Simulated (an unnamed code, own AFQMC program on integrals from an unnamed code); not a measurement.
# Se2+ (quartet): quantum Monte Carlo beside coupled cluster, cc-pVDZ, part 2 of 2

unnamed code, Gaussian basis, and an in-house AFQMC program on its integrals; all values are calculated; cc-pVDZ, frozen cores. The steps go on from the part before.

## Step 13: Phaseless AFQMC, single-determinant trial on UHF

It reads the integrals that the CCSD(T) run on this determinant wrote.

Launch:

```bash
> afqmc ham --method phaseless --trial hf --walkers 120 --populations 1 --least-time 40 --time-step 0.005 --steps-per-block 20 --equilibration-blocks 112 --max-blocks 600 --target-error 0.0012000000000000001 --factor-cut 1e-05 --start spin_pure --seed 114 --taylor-order 6
```

Output:

```text
orbitals 26  electrons 7 4  factors 187 of 660
reference energy -4799.30811216 Eh
CCSD correlation -0.19766256 Eh in 10 cycles, weight of the determinant in the CISD state 0.8824
energy of the start -4799.308504 Eh
 block  time / (1/Eh)  mean weight  energy / Eh
     1     0.100  1.0003  -4799.338333
     2     0.200  1.0006  -4799.369308
     3     0.300  1.0002  -4799.393613
     4     0.400  1.0019  -4799.406333
     5     0.500  1.0015  -4799.422411
     6     0.600  1.0010  -4799.431481
     7     0.700  0.9999  -4799.446909
     8     0.800  1.0011  -4799.448258
     9     0.900  1.0003  -4799.460158
    10     1.000  0.9996  -4799.460447
    18     1.800  1.0015  -4799.498984
    35     3.500  1.0004  -4799.505831
    52     5.200  1.0002  -4799.529270
    69     6.900  0.9994  -4799.504049
    86     8.600  1.0012  -4799.517873
   103    10.300  1.0007  -4799.526744
   120    12.000  1.0009  -4799.530456
   137    13.700  0.9998  -4799.507938
   154    15.400  0.9988  -4799.498432
   171    17.100  1.0008  -4799.501778
   188    18.800  1.0001  -4799.508334
   205    20.500  1.0012  -4799.524205
   222    22.200  1.0003  -4799.496885
   239    23.900  0.9962  -4799.512445
   256    25.600  0.9988  -4799.514317
   273    27.300  0.9998  -4799.513978
   290    29.000  1.0003  -4799.531097
   307    30.700  1.0016  -4799.527618
   324    32.400  1.0000  -4799.503257
   341    34.100  1.0002  -4799.500252
   358    35.800  0.9996  -4799.471768
   375    37.500  0.9997  -4799.527288
   392    39.200  1.0006  -4799.528105
   409    40.900  0.9991  -4799.503708
   426    42.600  1.0012  -4799.529277
   443    44.300  1.0007  -4799.499097
   460    46.000  1.0010  -4799.500655
   477    47.700  1.0003  -4799.489244
   494    49.400  0.9995  -4799.509034
   511    51.100  1.0005  -4799.526465
   528    52.800  0.9990  -4799.496990
   545    54.500  0.9989  -4799.488914
   562    56.200  0.9996  -4799.495039
   579    57.900  0.9983  -4799.503358
   596    59.600  0.9995  -4799.503933
   613    61.300  1.0017  -4799.501700
   630    63.000  0.9988  -4799.498058
   647    64.700  0.9998  -4799.506434
   664    66.400  1.0018  -4799.523256
   681    68.100  1.0010  -4799.526968
   698    69.800  0.9997  -4799.513808
blocks merged  error / Eh  count
     1  0.000630  600
     2  0.000844  300
     4  0.001124  150
     8  0.001465  75
    16  0.001803  37
    32  0.002030  18
    64  0.002287  9
energy -4799.508278 +/- 0.002030 Eh
```

Energy -130601.2736 ± 0.0552 eV. Caveats: constraint bias not in the error; error above the target.

## Step 14: Free-projection AFQMC, CISD trial on UHF

It reads the integrals that the CCSD(T) run on this determinant wrote.

Launch:

```bash
> afqmc ham --method free --trial cisd --walkers 60 --time-step 0.03 --max-blocks 80 --target-error 0.0004 --factor-cut 1e-05 --seed 2582 --times 0,0.21,0.42,0.81,1.2,1.8,2.4,3 --taylor-order 8
```

Output:

```text
orbitals 26  electrons 7 4  factors 187 of 660
reference energy -4799.30811216 Eh
CCSD correlation -0.19766256 Eh in 10 cycles, weight of the determinant in the CISD state 0.8824
repeat  energy at the last time / Eh  error
    10  -4799.512817  0.000670
    20  -4799.513800  0.000585
    30  -4799.513813  0.000526
    40  -4799.513519  0.000461
    50  -4799.513673  0.000394
time / (1/Eh)  energy / Eh  error  mean overlap
  0.00  -4799.505902  0.000188  1.1342
  0.21  -4799.508907  0.000218  1.1384
  0.42  -4799.510657  0.000232  1.1413
  0.81  -4799.512227  0.000253  1.1445
  1.20  -4799.513324  0.000283  1.1299
  1.80  -4799.513363  0.000357  1.1497
  2.40  -4799.513518  0.000349  1.1608
  3.00  -4799.513681  0.000387  1.1546
energy -4799.513681 +/- 0.000387 Eh
```

Energy -130601.4206 ± 0.0105 eV. Caveats: remainder of the start not in the error.

## Step 15: Free-projection AFQMC, CISD trial on UHF (settings varied)

It reads the integrals that the CCSD(T) run on this determinant wrote.

Launch:

```bash
> afqmc ham --method free --trial cisd --walkers 20 --time-step 0.01 --max-blocks 120 --target-error 0.0008 --factor-cut 1e-05 --seed 3208 --times 0.0,0.2,0.4,0.8,1.2 --taylor-order 6
```

Output:

```text
orbitals 26  electrons 7 4  factors 187 of 660
reference energy -4799.30811216 Eh
CCSD correlation -0.19766256 Eh in 10 cycles, weight of the determinant in the CISD state 0.8824
repeat  energy at the last time / Eh  error
    10  -4799.512800  0.000950
    20  -4799.513551  0.000735
    30  -4799.513691  0.000577
time / (1/Eh)  energy / Eh  error  mean overlap
  0.00  -4799.506271  0.000395  1.1332
  0.20  -4799.509265  0.000385  1.1330
  0.40  -4799.510704  0.000469  1.1372
  0.80  -4799.512829  0.000648  1.1209
  1.20  -4799.513483  0.000584  1.1368
energy -4799.513483 +/- 0.000584 Eh
```

Energy -130601.4152 ± 0.0159 eV. Caveats: remainder of the start not in the error.

## Step 16: All levels side by side

On the UHF determinant, counted from CCSDT(Q) (a yardstick, not exact):

```tsv
level	energy (eV)	from CCSDT(Q) (kcal/mol)	statistical error (kcal/mol)
HF	-130595.8268	+129.39	
MP2	-130600.4561	+22.63	
CCSD	-130601.2054	+5.35	
CCSD(T)	-130601.3910	+1.07	
CCSDT(Q)	-130601.4374	0.00	
Phaseless AFQMC, CISD trial, step 0.005, 60 walkers	-130601.4166	+0.48	0.25
Phaseless AFQMC, single-determinant trial, step 0.005, 120 walkers	-130601.2736	+3.78	1.27
Free-projection AFQMC, CISD trial, step 0.03, 60 walkers	-130601.4206	+0.39	0.24
Free-projection AFQMC, CISD trial, step 0.01, 20 walkers	-130601.4152	+0.51	0.37
```

The functionals' totals stand on their own zeros and serve differences with other points: PBE -130667.985 eV; r2SCAN -130686.740 eV; PBE0 -130671.965 eV; B3LYP -130689.327 eV; wB97M-V -130680.108 eV; B2PLYP -130664.408 eV.

## Step 17: What came out

The summary covers parts 1 to 2.

```
                                                      quantity                  value
                                  CCSD(T) on UHF from CCSDT(Q)         +1.07 kcal/mol
              Phaseless AFQMC, CISD trial on UHF from CCSDT(Q)  +0.48 ± 0.25 kcal/mol
Phaseless AFQMC, single-determinant trial on UHF from CCSDT(Q)  +3.78 ± 1.27 kcal/mol
        Free-projection AFQMC, CISD trial on UHF from CCSDT(Q)  +0.39 ± 0.24 kcal/mol
```

**Reading.** On UHF the phaseless walk with the CISD trial lies +0.48 kcal/mol from CCSDT(Q), within three error bars. Free projection has no constraint; at the last time it gives +0.39 ± 0.24 kcal/mol, and from a start that isn't spin pure other spins can mix in. Error bars are statistical and leave out the constraint, the time step and what remains of the start.
